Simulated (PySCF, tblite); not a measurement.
**C3H5Cl3GeO2: geometry, infrared bands and NMR shifts**

What infrared bands and NMR shifts should C3H5Cl3GeO2 (`O=[C](OCC(Cl)Cl)[GeH2][Cl]`) show?

The runs use tblite 0.8.0 and PySCF 2.14.0, with density-fitted response routines of our own; the level of theory stands in each step. All values are computed, except where a source is named. Atoms are numbered from 0 throughout.

## 1. The molecule as given

14 atoms, charge 0, multiplicity 1; geometry from: force field or distance geometry start.

Bonds of the start (Å): O0–C1 1.26, C1–O2 1.37, O2–C3 1.40, C3–C4 1.49, C4–Cl5 1.77, C4–Cl6 1.80, C1–Ge7 1.94, Ge7–Cl8 2.16, C3–H9 1.14, C3–H10 1.13, C4–H11 1.12, Ge7–H12 1.54, Ge7–H13 1.53.

## 2. Geometry optimisation with GFN2-xTB

Job settings and geometry (Å):

```
{"job": {"kind": "relax", "xc": "GFN2-xTB", "basis": "xTB"}, "charge": 0, "multiplicity": 1}
O      0.684300    -0.051100    -1.208000
C      0.985700    -0.098200     0.016900
O      0.065000    -0.495000     0.946400
C     -1.252100    -0.836600     0.627600
C     -2.083400     0.211800    -0.021400
Cl    -2.263800     1.682300     0.946600
Cl    -3.728500    -0.500400    -0.145700
Ge     2.788200     0.371300     0.569300
Cl     2.821700     2.519800     0.821400
H     -1.793100    -1.092900     1.601000
H     -1.313300    -1.782900     0.021400
H     -1.797900     0.415200    -1.081300
H      3.660600     0.049400    -0.659900
H      3.226000    -0.393200     1.823700
```

On the command line:

```sh
$ OMP_NUM_THREADS=1 python probes_run.py task.json out
```

One launch serves the whole session: the jobs run in the order shown.

Standard output:

```text
step      E/eV     max force
  0    -890.05853    4.686
  1    -890.25382    4.727
  2    -890.38044    0.944
  3    -890.40652    0.465
  4    -890.46116    0.666
  5    -890.47882    0.512
  6    -890.50222    0.255
  7    -890.50941    0.324
  8    -890.51703    0.298
  9    -890.52358    0.276
 10    -890.52980    0.260
 11    -890.53412    0.157
 12    -890.53690    0.174
 13    -890.53897    0.170
 14    -890.54147    0.150
 15    -890.54429    0.135
 16    -890.54694    0.138
 17    -890.54913    0.106
 18    -890.55100    0.107
 19    -890.55267    0.100
 20    -890.55417    0.108
 21    -890.55553    0.100
 22    -890.55688    0.108
 23    -890.55836    0.124
 24    -890.55991    0.125
 25    -890.56125    0.104
 26    -890.56217    0.084
 27    -890.56281    0.066
 28    -890.56338    0.074
 29    -890.56400    0.071
 30    -890.56479    0.077
 31    -890.56578    0.100
 32    -890.56687    0.099
 33    -890.56789    0.070
 34    -890.56879    0.061
 35    -890.56962    0.072
 36    -890.57045    0.089
 37    -890.57124    0.092
 38    -890.57194    0.078
 39    -890.57253    0.062
 40    -890.57299    0.060
 41    -890.57330    0.042
 42    -890.57350    0.039
 43    -890.57368    0.041
 44    -890.57391    0.056
 45    -890.57423    0.057
 46    -890.57463    0.055
 47    -890.57506    0.055
 48    -890.57545    0.049
 49    -890.57580    0.056
 50    -890.57609    0.043
 51    -890.57634    0.043
 52    -890.57655    0.031
 53    -890.57673    0.038
 54    -890.57689    0.038
 55    -890.57706    0.041
 56    -890.57726    0.037
 57    -890.57751    0.037
 58    -890.57780    0.043
 59    -890.57812    0.047
 60    -890.57848    0.045
 61    -890.57885    0.062
 62    -890.57916    0.067
 63    -890.57939    0.049
 64    -890.57957    0.033
 65    -890.57977    0.047
 66    -890.58008    0.061
 67    -890.58044    0.062
 68    -890.58068    0.042
 69    -890.58077    0.019
 70    -890.58080    0.013
 71    -890.58083    0.016
 72    -890.58088    0.017
 73    -890.58092    0.015
 74    -890.58095    0.011
 75    -890.58096    0.008
```

Step by step: (not every step is listed)

| step | energy from step 0 (eV) | largest force (eV/Å) |
| --- | --- | --- |
| 0 | 0.0000 | 4.6865 |
| 1 | -0.1953 | 4.7267 |
| 2 | -0.3219 | 0.9440 |
| 3 | -0.3480 | 0.4654 |
| 4 | -0.4026 | 0.6663 |
| 5 | -0.4203 | 0.5124 |
| 6 | -0.4437 | 0.2548 |
| 7 | -0.4509 | 0.3237 |
| 8 | -0.4585 | 0.2982 |
| 14 | -0.4829 | 0.1497 |
| 20 | -0.4956 | 0.1082 |
| 26 | -0.5036 | 0.0837 |
| 32 | -0.5083 | 0.0993 |
| 38 | -0.5134 | 0.0783 |
| 44 | -0.5154 | 0.0559 |
| 50 | -0.5176 | 0.0426 |
| 56 | -0.5187 | 0.0375 |
| 62 | -0.5206 | 0.0666 |
| 68 | -0.5222 | 0.0422 |
| 70 | -0.5223 | 0.0130 |
| 71 | -0.5223 | 0.0157 |
| 72 | -0.5223 | 0.0173 |
| 73 | -0.5224 | 0.0147 |
| 74 | -0.5224 | 0.0112 |
| 75 | -0.5224 | 0.0078 |

Distances of close pairs at the start and the end, largest changes first:

```csv
bond,before (Å),after (Å),change (Å)
Ge7–Cl8,2.163,2.093,-0.070
O0–C1,1.262,1.198,-0.065
C1–Ge7,1.943,2.004,+0.062
C3–H9,1.143,1.092,-0.051
C3–C4,1.487,1.525,+0.038
C1–O2,1.367,1.332,-0.035
Ge7–H12,1.541,1.511,-0.030
C3–H10,1.125,1.096,-0.029
```

The end geometry stands in the next job.

## 3. Harmonic vibrations with GFN2-xTB

Job settings and geometry (Å):

```
{"job": {"kind": "ir", "xc": "GFN2-xTB", "basis": "xTB"}, "charge": 0, "multiplicity": 1}
O      0.586888    -0.464952    -1.326852
C      0.913943    -0.288146    -0.188316
O      0.124163    -0.472563     0.868888
C     -1.222249    -0.874267     0.640492
C     -2.040318     0.255427     0.024755
Cl    -1.926751     1.713023     1.036866
Cl    -3.728597    -0.266813    -0.107490
Ge     2.663953     0.393227     0.512460
Cl     2.399056     2.440735     0.858621
H     -1.622569    -1.151430     1.617382
H     -1.239697    -1.733929    -0.039411
H     -1.686455     0.516520    -0.974976
H      3.780317     0.209963    -0.489878
H      2.997637    -0.277269     1.825320
```

Standard output:

```text
mode    cm-1     km/mol
  1      17.7      0.10
  2      27.9      0.10
  3      33.1      1.82
  4      74.7      1.62
  5      93.0      3.02
  6     134.9      1.93
  7     199.4      1.50
  8     218.1      3.51
  9     268.3     12.75
 10     301.7     22.83
 11     369.2      2.22
 12     386.5     39.70
 13     417.3     32.92
 14     443.1     36.71
 15     553.8     29.86
 16     601.9      1.62
 17     635.1      5.97
 18     655.8    305.23
 19     732.5      5.07
 20     774.2    241.42
 21     786.1     14.60
 22     959.8      3.44
 23     984.6      2.76
 24    1058.3      6.00
 25    1091.4    203.15
 26    1157.3     36.74
 27    1181.3      7.97
 28    1231.2     12.49
 29    1299.9      3.73
 30    1413.9      6.97
 31    1765.0    270.59
 32    1872.8    149.84
 33    1940.7    433.76
 34    2937.8      8.73
 35    2949.4      2.34
 36    2998.9      3.95
```

The strongest bands and the atoms that carry them (share of the mass-weighted mode):

| cm⁻¹ | km/mol | atoms |
| --- | --- | --- |
| 386 | 39.7 | Cl8 57 %, Ge7 31 % |
| 656 | 305.2 | H13 42 %, H12 38 %, C1 12 % |
| 774 | 241.4 | H12 42 %, H13 40 % |
| 1091 | 203.2 | C1 44 %, O2 40 % |
| 1157 | 36.7 | H11 92 % |
| 1765 | 270.6 | C1 59 %, O0 38 % |
| 1873 | 149.8 | H13 54 %, H12 43 % |
| 1941 | 433.8 | H12 53 %, H13 45 % |

## 4. Shielding tensors: PBE0/pcSseg-1

The job, as its differences from that of step 3:

```diff
@@ -1,2 +1,2 @@
-{"job": {"kind": "ir", "xc": "GFN2-xTB", "basis": "xTB"}, "charge": 0, "multiplicity": 1}
+{"job": {"kind": "nmr", "xc": "PBE0", "basis": "pcSseg-1"}, "charge": 0, "multiplicity": 1}
 O      0.586888    -0.464952    -1.326852
```

With the program's defaults for keys left out, this is: GIAO PBE0/pcSseg-1 NMR shielding, non-relativistic, gas phase.

Standard output:

```text
coarse grid: 64624 points
cycle   1  E = -3723.8799993001  dE =  7.066e-01  |g| = 1.267e+00  |ddm| = 3.652e+00
cycle   2  E = -3723.3824312136  dE =  4.976e-01  |g| = 2.027e+00  |ddm| = 2.006e+00
cycle   3  E = -3724.0646862501  dE = -6.823e-01  |g| = 4.408e-01  |ddm| = 1.484e+00
cycle   4  E = -3724.0960284451  dE = -3.134e-02  |g| = 1.414e-01  |ddm| = 3.245e-01
cycle   5  E = -3724.0991100272  dE = -3.082e-03  |g| = 4.280e-02  |ddm| = 9.715e-02
cycle   6  E = -3724.0993920759  dE = -2.820e-04  |g| = 8.581e-03  |ddm| = 2.710e-02
cycle   7  E = -3724.0994030334  dE = -1.096e-05  |g| = 1.747e-03  |ddm| = 7.399e-03
cycle   8  E = -3724.0994036759  dE = -6.425e-07  |g| = 3.803e-04  |ddm| = 1.918e-03
final grid: 131176 points
cycle   9  E = -3724.0994220204  dE = -1.121e-08  |g| = 5.964e-04  |ddm| = 1.655e-03
cycle  10  E = -3724.0994218352  dE =  1.852e-07  |g| = 1.178e-03  |ddm| = 1.153e-03
cycle  11  E = -3724.0994220887  dE = -2.536e-07  |g| = 1.286e-04  |ddm| = 7.347e-04
cycle  12  E = -3724.0994220924  dE = -3.683e-09  |g| = 2.073e-05  |ddm| = 1.193e-04
cycle  13  E = -3724.0994220925  dE = -4.729e-11  |g| = 4.479e-06  |ddm| = 1.513e-05
converged SCF energy = -3724.0994220925

GIAO shielding tensors (ppm)
atom      isotropic    diamagn.    paramagn.     s11        s22        s33       span
  0 O     -155.212     403.830    -559.043   -464.671   -268.262    267.296    731.967
  1 C        4.522     253.443    -248.921    -95.758     42.913     66.412    162.170
  2 O       93.466     401.829    -308.363    -85.817    167.397    198.818    284.635
  3 C      114.760     243.961    -129.201     82.010    113.845    148.426     66.416
  4 C      105.707     245.621    -139.915     60.846    122.203    134.072     73.226
  5 Cl     703.872    1146.543    -442.671    475.700    620.533   1015.384    539.683
  6 Cl     711.093    1144.331    -433.238    453.891    652.317   1027.072    573.181
  7 Ge    1411.506    2751.601   -1340.094   1323.553   1413.581   1497.386    173.833
  8 Cl    1043.147    1147.582    -104.435    999.345   1022.870   1107.226    107.882
  9 H       27.796      28.812      -1.016     22.931     28.884     31.572      8.641
 10 H       26.804      29.439      -2.634     22.143     28.199     30.071      7.928
 11 H       25.218      28.889      -3.671     20.503     25.302     29.848      9.344
 12 H       26.409      25.814       0.595     19.701     21.234     38.291     18.590
 13 H       26.202      26.379      -0.177     20.234     20.949     37.422     17.187
```

It took 49 s on 1 thread of Intel Xeon Platinum 8488C, shared host; peak memory 0.98 GiB.

Shifts follow as δ = σ(reference) − σ, with reference shieldings (ppm) from runs at the same level and on the same kind of geometry: ¹H TMS 31.72, ¹³C TMS 186.9, ¹⁷O H2O 336.1, ⁷³Ge GeMe4 1331, ³⁵Cl HCl 950. The references are single molecules in the gas phase, so shifts against H2O, NH3, PH3, H3PO4 or CFCl3 are not on the usual liquid scales and can be off by tens of ppm. Atoms listed in one row are averaged.

```
   atoms                              environment  σ (ppm)  δ (ppm)
      C1                          carbonyl carbon      4.5    182.4
      C4                    sp3 CH bonded to 2 Cl    105.7     81.2
      C3                      sp3 CH2 bonded to O    114.8     72.2
     H11     hydrogen on an sp3 CH bonded to 2 Cl    25.22     6.50
H12, H13  hydrogen on a germanium bonded to C, Cl    26.31     5.41
 H9, H10       hydrogen on an sp3 CH2 bonded to O    27.30     4.42
      O0                    ester carbonyl oxygen   -155.2    491.3
      O2                      ester alkoxy oxygen     93.5    242.6
Cl5, Cl6                     chlorine bonded to C      707      242
     Cl8                    chlorine bonded to Ge     1043      -93
     Ge7           germanium bonded to C, Cl, 2 H     1412      -81
```

Charges from the same density, by scheme (e):

```
   atoms  Mulliken    IAO  Hirshfeld  ESP fit
      O0     -0.39  -0.43      -0.24    -0.47
      C1      0.21   0.30       0.13     0.60
      O2     -0.45  -0.32      -0.10    -0.31
      C3      0.13  -0.08      -0.01    -0.13
      C4     -0.28  -0.11       0.03    -0.49
Cl5, Cl6     -0.05  -0.06      -0.04     0.01
     Ge7      0.59   0.67       0.36     0.13
     Cl8     -0.31  -0.29      -0.14    -0.15
```

Mayer bond orders: O0–C1 1.89, C1–O2 1.05, O2–C3 0.85, C3–C4 0.95, C4–Cl5 1.02, C4–Cl6 1.02, C1–Ge7 0.72, Ge7–Cl8 0.99.

## 5. Results

| quantity | value |
| --- | --- |
| strongest single infrared mode (GFN2-xTB) | 1941 cm⁻¹, 434 km/mol |
| zero-point energy (GFN2-xTB) | 46.6 kcal/mol |
| ¹³C shifts against TMS (PBE0/pcSseg-1) | 182.4, 81.2, 72.2 ppm |
| ¹H shifts against TMS (PBE0/pcSseg-1, means over atoms taken as alike) | 6.50, 5.41, 4.42 ppm |
| ¹⁷O shifts against H2O (PBE0/pcSseg-1) | 491.3, 242.6 ppm |
| ³⁵Cl shifts against HCl (PBE0/pcSseg-1, means over atoms taken as alike) | 242, -93 ppm |
| ⁷³Ge shifts against GeMe4 (PBE0/pcSseg-1) | -81 ppm |

What this shows: The optimisation took 75 steps and gained 0.522 eV; among the close pairs (by a distance rule), Ge7–Cl8 changed most, from 2.163 to 2.093 Å. No mode is imaginary among the 36: a minimum at this level. The strongest single mode, at 1941 cm⁻¹, moves mainly H12 and H13. GFN2-xTB is a fitted tight-binding method: band positions and strengths are rough. Its intensities can rank the bands wrongly. C4 stands next to heavy halogen, whose spin-orbit shielding this run leaves out, so the computed shift lies too far downfield, most of all for carbon beside Br or I. The most deshielded hydrogen is H11 (hydrogen on an sp3 CH bonded to 2 Cl), at 6.50 ppm: its carbon carries Cl, which withdraws density. At PBE0/pcSseg-1: The largest span, 732 ppm, is at O0, where the paramagnetic term is -559 ppm. Spin-orbit coupling is left out, which matters for shieldings and couplings at and beside the heavy atoms.
